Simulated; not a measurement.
# NbC4: what a guessed cell relaxes into, part 3 of 3

Aim: relax a trial structure of NbC4 and see where it ends.

DFT PBE, scalar-relativistic, plane waves, PAW.

### 6 Final relaxation

The end of the coarse run is made exact in the group found at a tolerance of 0.06 Å and reduced to its primitive cell.

input.yaml

```yaml
crystal:
  lattice:
    - [-2.4690353249, 2.4690353249, 2.4690353249]
    - [2.4690353249, -2.4690353249, 2.4690353249]
    - [2.4690353249, 2.4690353249, -2.4690353249]
  atoms:
    - { symbol: Nb, position: [0.0, 0.0, 0.0] }
    - { symbol: C, position: [0.5, 0.5, 0.5] }
    - { symbol: C, position: [0.0, 0.0, 0.5] }
    - { symbol: C, position: [0.0, 0.5, 0.0] }
    - { symbol: C, position: [0.5, 0.0, 0.0] }
basis:
  ecutwfc: 420
kpoints:
  mp_grid: { grid: [10, 10, 10] }
hamiltonian:
  xc: pbe
scf:
  occupations: { method: gaussian, width: 0.1 }
output:
  forces: true
  stress: true
  eigenvalues: true
  write_density: true
  write_potential: true
  elf: true
  volumetric_format: npy
relax:
  adjacent_minimum: "off"
  f_tol: 0.01
  max_steps: 80
  cell: { stress_tol: 0.05 }
```

The run is started by

```bash
$ dft run input.yaml --threads 1 --pin off --max-ram 2560MiB --backend cpu --events-out ev --progress --plain --runs-dir out
```

Log:

```text
Warning: RAYON_NUM_THREADS=1 ignored (pool sized by the plan → 1); use --threads N
Engine: dft, aarch64-unknown-linux-gnu
Pseudopotentials: kind: paw
Pseudopotential: Nb, paw, valence charge 13, recommended cutoff 420 eV (normal), Nb.paw
Pseudopotential: C, paw, valence charge 4, recommended cutoff 420 eV (normal), C.paw
Functional definition: PBE
  parameter kappa = 0.804
  parameter beta = 0.06672455060314922
  exchange = pbe_x(kappa = kappa, mu = beta*pi^2/3)
  correlation = pbe_c(beta = beta)
Crystal: 5 atoms, lattice volume = 60.206 Å³
Basis set: ecut = 420 eV, 1205 PW (Γ), exchange–correlation on 60×60×60 points (8 copies of the dense FFT grid, shifted against one another)
Bands: 20, of which v1, the nominal top of the filled ones, is band 15 counted from 1 (14 counted from 0)
Symmetry: 48 space group operations
Space group: Im-3m (ITA 229), of the structure as read, at distance tolerance 3.9e-5 Å
k-points: 47 of 1000
Non-local potential: Nb, projectors of the file, l = 0: 3, l = 1: 2, l = 2: 2, l = 3: 1
Non-local potential: C, projectors of the file, l = 0: 2, l = 1: 2, l = 2: 1
PAW form: soft (Blöchl's): semilocal exchange-correlation on the pseudo side does not see the compensation charge
PAW one-centre angular grid: Nb, 590 points (default); XC on 64 Gauss nodes
PAW one-centre angular grid: C, 110 points (default); XC on 64 Gauss nodes
Initial density: superposition of atomic densities (neutral atoms: chi_scale 0, normalization atom), corrected by the library's trained network
Initial wavefunctions: pseudopotential atomic-orbital guess
Functional: x = pbe(κ = 0.804, μ = 0.2195149727645171), c = pbe(β = 0.06672455060314922)
SCF iter   1: F=—  HF=-5543.097865 eV  |F-HF|=—  |Δ(HF+E_count)|=         —  Δρ=1.19e-2  dr2=1.48e-1  ethr=1.77e-3  ⟨swp⟩=4.8  Hψ=4446  notcnv=0
preconditioner: auto → Kerker (q_TF=auto, 2.416 Å⁻¹)  [metal: Δε(μ)=0.011 eV  Ē_g=7.368 eV  σ=0.100 eV  W_gap=0.06  n_scr=12 (ndim 8)  ℏωp=21.9 eV  f_vac=0.000  D(μ)=3.28/eV (n_scr^D=42)]
SCF iter   2: F=—  HF=-5543.069927 eV  |F-HF|=—  |Δ(HF+E_count)|=   2.79e-2  Δρ=4.08e-3  dr2=1.84e-2  ethr=5.10e-4  ⟨swp⟩=1.3  Hψ=1333  notcnv=0  defer=3
SCF iter   3: F=—  HF=-5543.066704 eV  |F-HF|=—  |Δ(HF+E_count)|=   3.22e-3  Δρ=5.98e-4  dr2=1.26e-4  ethr=6.35e-5  ⟨swp⟩=2.0  Hψ=1279  notcnv=0  defer=4
SCF iter   4: F=—  HF=-5543.066829 eV  |F-HF|=—  |Δ(HF+E_count)|=   1.25e-4  Δρ=1.10e-4  dr2=1.01e-5  ethr=4.34e-7  ⟨swp⟩=2.1  Hψ=1414  notcnv=0  defer=4
SCF iter   5: F=—  HF=-5543.066845 eV  |F-HF|=—  |Δ(HF+E_count)|=   1.63e-5  Δρ=3.22e-5  dr2=6.58e-7  ethr=3.48e-8  ⟨swp⟩=2.3  Hψ=1463  notcnv=0  defer=7
SCF iter   6: F=-5543.066846 eV  HF=-5543.066846 eV  |F-HF|=5.29e-8  |Δ(HF+E_count)|=   7.23e-7  Δρ=9.80e-6  dr2=5.23e-8  ethr=3.45e-10  ⟨swp⟩=10.8  Hψ=6503  notcnv=0
SCF 1 converged in 6 iterations: F = -5543.066846 eV  dr2 = 5.23e-8
relax step   1: F+E_penalty+E_count = -5543.06684562 eV  Δ(F+E_penalty+E_count) = +0.000e0 eV  max|allowed force component| = 2.556e-29 eV/Å  Δτ_max = 0.0000 Å  P = -0.773 GPa  Ω = 60.206 Å³  (6 SCF iters, dr2 threshold 1.00e-7 eV, accepted)
Crystal: 5 atoms, lattice volume = 59.914 Å³
Basis set: ecut = 420 eV, 1157 PW (Γ), exchange–correlation on 60×60×60 points (8 copies of the dense FFT grid, shifted against one another)
Initial density: handed on by an earlier stage of this run
Initial wavefunctions: those handed on with the density
iter 1 solved again at ethr=5.58e-7 eV; its pass at ethr=3.10e-3 eV (dr2=1.62e-4 eV) is discarded
SCF iter   1: F=—  HF=-5543.068063 eV  |F-HF|=—  |Δ(HF+E_count)|=         —  Δρ=4.45e-4  dr2=1.45e-4  ethr=5.58e-7  ⟨swp⟩=2.0  Hψ=5621  notcnv=0
preconditioner: auto → Kerker (q_TF=auto, 2.418 Å⁻¹)  [metal: Δε(μ)=0.019 eV  Ē_g=7.403 eV  σ=0.100 eV  W_gap=0.11  n_scr=12 (ndim 8)  ℏωp=22.0 eV  f_vac=0.000  D(μ)=3.39/eV (n_scr^D=42)]
SCF iter   2: F=—  HF=-5543.068048 eV  |F-HF|=—  |Δ(HF+E_count)|=   1.54e-5  Δρ=2.48e-4  dr2=4.95e-5  ethr=4.99e-7  ⟨swp⟩=1.0  Hψ=940  notcnv=0
SCF iter   3: F=—  HF=-5543.068035 eV  |F-HF|=—  |Δ(HF+E_count)|=   1.30e-5  Δρ=5.47e-5  dr2=2.08e-6  ethr=1.71e-7  ⟨swp⟩=2.9  Hψ=1661  notcnv=0
iter 4 did not close the SCF: its close was put off for the readings that it lacked (scf_convergence_deferred on its scf_iter line)
SCF iter   4: F=-5543.068036 eV  HF=-5543.068036 eV  |F-HF|=1.80e-7  |Δ(HF+E_count)|=   1.09e-6  Δρ=1.43e-5  dr2=1.49e-7  ethr=7.18e-9  ⟨swp⟩=2.5  Hψ=1356  notcnv=0
iter 5 did not close the SCF: its close was put off for the readings that it lacked (scf_convergence_deferred on its scf_iter line)
SCF iter   5: F=-5543.068036 eV  HF=-5543.068036 eV  |F-HF|=1.12e-8  |Δ(HF+E_count)|=   2.01e-7  Δρ=3.34e-6  dr2=5.63e-9  ethr=5.15e-10  ⟨swp⟩=2.0  Hψ=1409  notcnv=0
SCF iter   6: F=-5543.068036 eV  HF=-5543.068036 eV  |F-HF|=4.57e-10  |Δ(HF+E_count)|=   1.37e-8  Δρ=5.42e-7  dr2=1.07e-10  ethr=1.94e-11  ⟨swp⟩=5.1  Hψ=5086  notcnv=0
SCF 2 converged in 6 iterations: F = -5543.068036 eV  dr2 = 1.07e-10
relax step   2: F+E_penalty+E_count = -5543.06803606 eV  Δ(F+E_penalty+E_count) = -1.190e-3 eV  max|allowed force component| = 3.379e-30 eV/Å  Δτ_max = 0.0000 Å  P = +0.054 GPa  Ω = 59.914 Å³  energy of the carried Pulay correction = +5.314e-4 eV  (6 SCF iters, dr2 threshold 5.00e-7 eV, accepted)
Crystal: 5 atoms, lattice volume = 59.933 Å³
iter 1 solved again at ethr=2.42e-9 eV; its pass at ethr=3.10e-3 eV (dr2=7.01e-7 eV) is discarded
SCF iter   1: F=—  HF=-5543.067993 eV  |F-HF|=—  |Δ(HF+E_count)|=         —  Δρ=2.93e-5  dr2=6.25e-7  ethr=2.42e-9  ⟨swp⟩=2.0  Hψ=5615  notcnv=0
preconditioner: auto → Kerker (q_TF=auto, 2.417 Å⁻¹)  [metal: Δε(μ)=0.019 eV  Ē_g=7.402 eV  σ=0.100 eV  W_gap=0.11  n_scr=12 (ndim 8)  ℏωp=22.0 eV  f_vac=0.000  D(μ)=3.39/eV (n_scr^D=42)]
SCF iter   2: F=—  HF=-5543.068005 eV  |F-HF|=—  |Δ(HF+E_count)|=   1.17e-5  Δρ=1.63e-5  dr2=2.15e-7  ethr=2.15e-9  ⟨swp⟩=1.0  Hψ=940  notcnv=0
SCF iter   3: F=—  HF=-5543.068005 eV  |F-HF|=—  |Δ(HF+E_count)|=   5.55e-8  Δρ=3.63e-6  dr2=9.09e-9  ethr=7.40e-10  ⟨swp⟩=2.9  Hψ=1712  notcnv=0
iter 4 did not close the SCF: its close was put off for the readings that it lacked (scf_convergence_deferred on its scf_iter line)
SCF iter   4: F=-5543.068005 eV  HF=-5543.068005 eV  |F-HF|=7.44e-10  |Δ(HF+E_count)|=   4.79e-9  Δρ=8.97e-7  dr2=5.85e-10  ethr=3.13e-11  ⟨swp⟩=2.5  Hψ=1367  notcnv=0
iter 5 did not close the SCF: its close was put off for the readings that it lacked (scf_convergence_deferred on its scf_iter line)
SCF iter   5: F=-5543.068005 eV  HF=-5543.068005 eV  |F-HF|=4.82e-11  |Δ(HF+E_count)|=  8.29e-10  Δρ=2.10e-7  dr2=2.17e-11  ethr=2.02e-12  ⟨swp⟩=2.0  Hψ=1410  notcnv=0
SCF iter   6: F=-5543.068005 eV  HF=-5543.068005 eV  |F-HF|=1.82e-12  |Δ(HF+E_count)|=  5.82e-11  Δρ=3.24e-8  dr2=3.86e-13  ethr=1.00e-12  ⟨swp⟩=4.1  Hψ=3972  notcnv=0
SCF 3 converged in 6 iterations: F = -5543.068005 eV  dr2 = 3.86e-13
relax step   3: F+E_penalty+E_count = -5543.06800486 eV  Δ(F+E_penalty+E_count) = +3.120e-5 eV  max|allowed force component| = 1.557e-29 eV/Å  Δτ_max = 0.0000 Å  P = -0.000 GPa  Ω = 59.933 Å³  energy of the carried Pulay correction = +4.971e-4 eV  (6 SCF iters, accepted)
Initial wavefunctions: pseudopotential atomic-orbital guess (no wavefunctions were taken with the density)
iter 1 solved again at ethr=2.65e-9 eV; its pass at ethr=3.10e-3 eV (dr2=7.69e-7 eV) is discarded
SCF iter   1: F=—  HF=-5543.067527 eV  |F-HF|=—  |Δ(HF+E_count)|=         —  Δρ=1.64e-5  dr2=2.78e-8  ethr=2.65e-9  ⟨swp⟩=4.0  Hψ=7419  notcnv=0
SCF iter   2: F=—  HF=-5543.067539 eV  |F-HF|=—  |Δ(HF+E_count)|=   1.18e-5  Δρ=8.68e-6  dr2=6.17e-9  ethr=9.58e-11  ⟨swp⟩=2.5  Hψ=1453  notcnv=0
SCF iter   3: F=—  HF=-5543.067539 eV  |F-HF|=—  |Δ(HF+E_count)|=   2.40e-8  Δρ=9.52e-7  dr2=9.31e-11  ethr=2.13e-11  ⟨swp⟩=2.0  Hψ=1434  notcnv=0
iter 4 did not close the SCF: its close was put off for the readings that it lacked (scf_convergence_deferred on its scf_iter line)
SCF iter   4: F=-5543.067539 eV  HF=-5543.067539 eV  |F-HF|=1.82e-12  |Δ(HF+E_count)|=  3.02e-10  Δρ=6.05e-8  dr2=1.17e-12  ethr=1.00e-12  ⟨swp⟩=2.7  Hψ=1474  notcnv=0
iter 5 did not close the SCF: its close was put off for the readings that it lacked (scf_convergence_deferred on its scf_iter line)
SCF iter   5: F=-5543.067539 eV  HF=-5543.067539 eV  |F-HF|=1.82e-12  |Δ(HF+E_count)|=    0.00e0  Δρ=7.97e-9  dr2=2.08e-14  ethr=1.00e-12  ⟨swp⟩=1.0  Hψ=940  notcnv=0
iter 6 did not close the SCF: its close was put off for the readings that it lacked (scf_convergence_deferred on its scf_iter line)
SCF iter   6: F=-5543.067539 eV  HF=-5543.067539 eV  |F-HF|=0.00e0  |Δ(HF+E_count)|=    0.00e0  Δρ=2.32e-9  dr2=2.80e-15  ethr=1.00e-12  ⟨swp⟩=1.0  Hψ=940  notcnv=0
iter 7 did not close the SCF: its close was put off for the readings that it lacked (scf_convergence_deferred on its scf_iter line)
SCF iter   7: F=-5543.067539 eV  HF=-5543.067539 eV  |F-HF|=1.82e-12  |Δ(HF+E_count)|=    0.00e0  Δρ=5.75e-10  dr2=3.11e-16  ethr=1.00e-12  ⟨swp⟩=1.0  Hψ=940  notcnv=0
SCF iter   8: F=-5543.067539 eV  HF=-5543.067539 eV  |F-HF|=9.09e-13  |Δ(HF+E_count)|=  1.82e-12  Δρ=2.24e-10  dr2=3.80e-17  ethr=1.00e-12  ⟨swp⟩=1.9  Hψ=2278  notcnv=0
SCF 4 converged in 8 iterations: F = -5543.067539 eV  dr2 = 3.80e-17
relax step   4: F+E_penalty+E_count = -5543.06753933 eV  Δ(F+E_penalty+E_count) = +4.655e-4 eV  max|allowed force component| = 2.062e-29 eV/Å  Δτ_max = 0.0000 Å  P = -0.009 GPa  Ω = 59.933 Å³  stress off target by 9.20e-3 GPa  SCF on the basis re-selected at this cell (its energy is not comparable with the rows above)  (8 SCF iters)
basis re-selected at this cell: Δ(F+E_penalty+E_count) = +4.655e-4 eV, ΔP = -0.009 GPa vs the last step (what re-selecting the basis moved, of the pressure what is left beyond the Pulay correction that the steps carried, after the strain that the cell walked since its last selection, with what the two solves' SCF thresholds leave and, on support functions, any second-order correction that the steps lacked; it is no measure of the basis error at this ecutwfc). This SCF's stress stands 9.20e-3 GPa from its target on what of the cell is left free (relax.cell.stress_tol is 5.00e-2 GPa) and its largest allowed force component is 2.06e-29 eV/Å (relax.f_tol is 1.00e-2 eV/Å): within both
SCF converged after 8 iterations
Free energy (F): -5543.067539 eV
Harris-Foulkes:  -5543.067539 eV  (|F-HF|=9.09e-13)
Internal energy: -5543.050584 eV  (E = F + TS)
E sigma→0 (E₀):  -5543.059062 eV
Entropy (-TS):   -0.016956 eV (-3.391 meV/atom)
Fermi energy:    8.762928 eV
--- Per-component energies (eV) ---
  E_band       = -153.443156
  E_kinetic    = 713.585728
  E_local      = -1450.668142  (includes V_loc(G=0)·N_el)
  E_nonlocal   = 228.366320
  E_hartree    = 460.091693
  E_xc         = -358.882771
  E_vxc        = -439.122484  (∫ρ·V_xc dr)
  E_paw        = -3463.563252  (= ΣΔE_a)
  E_vpaw       = -125.787979  (= ΣTr[D̂ρ^β])
  E_aug_tail   = 0.000016  (compensation charges beyond the density's cutoff)
  E_ewald      = -1671.980175
  E_smearing   = -0.016956  (= −TS)
  E_closure    = 0.000000  (closes the sum)
  Σ components = -5543.067539   (vs F -5543.067539, Δ=0.00e0)
--- Forces (eV/Å), atoms counted from 1 ---
  atom   1  Nb    -0.00000000     0.00000000    -0.00000000
  atom   2  C      0.00000000     0.00000000     0.00000000
  atom   3  C      0.00000000    -0.00000000    -0.00000000
  atom   4  C      0.00000000    -0.00000000     0.00000000
  atom   5  C      0.00000000    -0.00000000    -0.00000000
  max |Σ_I F_I| component: 1.37e-29 eV/Å
--- Stress (GPa, compression-positive) ---
       -0.009199       0.000000      -0.000000
        0.000000      -0.009199      -0.000000
       -0.000000       0.000000      -0.009199
  P = ⅓ Tr σ = -0.0092 GPa (-0.092 kbar)
--- Band table (eV; the first three rows and the last of 47) ---
  k-point 0: bands = ["-45.6959", "-21.9765", "-21.9765", "-21.9765", "-4.3697", "-0.1370", "-0.1370", "-0.1370", "6.0005", "6.0005", "6.0005", "6.5869", "6.5869", "6.5869", "9.1694", "9.1694", "11.5379", "11.5379", "11.5379", "11.7107"]
  k-point 1: bands = ["-45.6959", "-21.9798", "-21.9776", "-21.9762", "-4.2593", "-0.2078", "-0.2052", "-0.0529", "5.8865", "5.9723", "6.2227", "6.2938", "6.4823", "6.5782", "9.1617", "9.4136", "11.0953", "11.3121", "11.5685", "11.5895"]
  k-point 2: bands = ["-45.6958", "-21.9884", "-21.9805", "-21.9753", "-3.9398", "-0.4209", "-0.3709", "0.1870", "5.4392", "5.8594", "5.9149", "6.1347", "6.5569", "6.8424", "9.0473", "9.6366", "10.3290", "11.1960", "11.6488", "11.7891"]
  k-point 46: bands = ["-45.6951", "-22.0016", "-22.0016", "-22.0016", "-0.7552", "-0.7552", "-0.7552", "2.7447", "2.7447", "3.4555", "3.6589", "4.0855", "4.0855", "4.0855", "10.9617", "10.9617", "10.9617", "12.9056", "12.9056", "12.9056"]
--- Relaxed structure (3 steps of the walk, 3 accepted, 1 SCFs on fresh bases) ---
  F+E_penalty+E_count = -5543.06753933 eV   max|allowed force component| = 2.062e-29 eV/Å   (the final SCF, on the basis selected at the relaxed cell)
  cell:  # Å, volume = 59.9331 Å³
    - [-2.4652950687830346, 2.4652950687830346, 2.4652950687830346]
    - [2.4652950687830346, -2.4652950687830346, 2.4652950687830346]
    - [2.4652950687830346, 2.4652950687830346, -2.4652950687830346]
  atoms:
    - { symbol: Nb, position: [2.015086205055437e-35, -3.932668238898603e-35, -3.9976710197069303e-35] }
    - { symbol: C, position: [0.49999999999999994, 0.49999999999999994, 0.49999999999999994] }
    - { symbol: C, position: [0.0, 0.0, 0.49999999999999994] }
    - { symbol: C, position: [0.0, 0.49999999999999994, 0.0] }
    - { symbol: C, position: [0.49999999999999994, 0.0, 0.0] }
```

Wall time 22 s (1 thread of Arm Neoverse N1, shared host); peak memory 0.35 GiB.

Step by step:

```
step  energy from step 1 (eV/cell)  largest force component (eV/Å)  pressure (GPa)  volume (Å³)
   1                        0.0000                          0.0000           -0.77        60.21
   2                       -0.0012                          0.0000            0.05        59.91
   3                       -0.0012                          0.0000            0.00        59.93
   4                       -0.0007                          0.0000           -0.01        59.93
```

Step 1 is the start. Step 4 repeats the geometry before it on a plane-wave basis chosen anew for that cell, so its energy need not be comparable with the rows above.

Lengths and angles in the start's conventional setting:

|  | before | after | change |
| --- | --- | --- | --- |
| a (Å) | 4.938 | 4.931 | -0.2 % |
| b (Å) | 4.938 | 4.931 | -0.2 % |
| c (Å) | 4.938 | 4.931 | -0.2 % |
| volume (Å³/atom) | 12.04 | 11.99 | -0.5 % |
| shortest distance (Å) | 2.138 | 2.135 | -0.2 % |
| space group (0.01 Å) | Im-3m | Im-3m | same |

The run keeps the 48 symmetry operations of the start, so it could not have lowered the symmetry.

The maps below are laid out on this run's own conventional cell (a, b, c = 4.931, 4.931, 4.931 Å).

Density in a lattice plane of the grid's cell (edges 4.93 and 4.93 Å, at 0.250 of the third edge), which holds C.

Ten even steps from ' ' (0.06 e/Å³) to '@' (1.65 e/Å³):
```
..........::::....              ....::::........
......::--====--::..          ..::--====--::....
....::==**####**==::..      ..::==**####**==::..
....--++%%@@@@%%**==::......::==**%%@@@@%%++--..
....--++%%@@@@@@%%++--......--++%%@@@@@@%%++--..
....::==**%%@@@@%%++--......--++%%@@@@%%**==::..
    ..::==**####**==::......::==**####**==::..  
      ..::--====--::..........::--====--::..    
        ....::::..................::::....      
          ..............................        
        ....::::..................::::....      
      ..::--====--::..........::--====--::..    
    ..::==**####**==::......::==**####**==::..  
....::==**%%@@@@%%++--......--++%%@@@@%%**==::..
....--++%%@@@@@@%%++--......--++%%@@@@@@%%++--..
....--++%%@@@@%%**==::......::==**%%@@@@%%++--..
....::==**####**==::..      ..::==**####**==::..
......::--====--::..          ..::--====--::....
..........::::....              ....::::........
................                  ..............
```
Columns run along the first of these edges and rows up along the second, over one cell in 24 and 20 even steps from the bottom left corner. Atoms in the plane (fractional): C at (0.25, 0.25), C at (0.25, 0.75), C at (0.75, 0.75), C at (0.75, 0.25).

ELF in the same plane.

Ten even steps from '0' (0.04) to '9' (0.86):
```
012356665310001356665321
124789987642124678998742
247999888763236788899974
458986447885358874469985
468973137986468973137986
358874468985458996447885
236788899974247999888763
124678998742124789987642
001356665321012356665310
000133443210001234443100
001356665311012356665310
124678998742124789987641
236788899974247999888763
358874469985458986447885
468973137986468973137986
458996447885358874468985
247999888763236788899974
124789987642114678998742
011356665310001356665321
001234433100000134443210
```
Columns run along the first of these edges and rows up along the second, over one cell in 24 and 20 even steps from the bottom left corner. Atoms in the plane (fractional): C at (0.25, 0.25), C at (0.25, 0.75), C at (0.75, 0.75), C at (0.75, 0.25).

Both are smooth fields of the valence electrons: close to the nuclei they are not physical.

Outside the cores ELF peaks at 0.90 in the shell around C, 0.6 Å from C.

### 7 What came out

What follows sums up all 3 parts. Changes of volume or cell count from the first structure of part 1.

```
                              quantity                                                                      value
symmetry at the end (tolerance 0.05 Å)                                                space group Im-3m (No. 229)
                     conventional cell  a = 4.931 Å, b = 4.931 Å, c = 4.931 Å, α = 90.00°, β = 90.00°, γ = 90.00°
                                volume                                                              11.99 Å³/atom
              energy over the elements                                                              +2.60 eV/atom
                       gap on the mesh                                                               none (metal)
```

In words: The space group Im-3m (No. 229) is kept, and the volume per atom shrinks by 22.6 % from the first guess. With a positive formation energy it can't be a ground state. No finished test with a distortion of lower symmetry is shown, so the end may be a saddle point. Other magnetic orders were not searched.
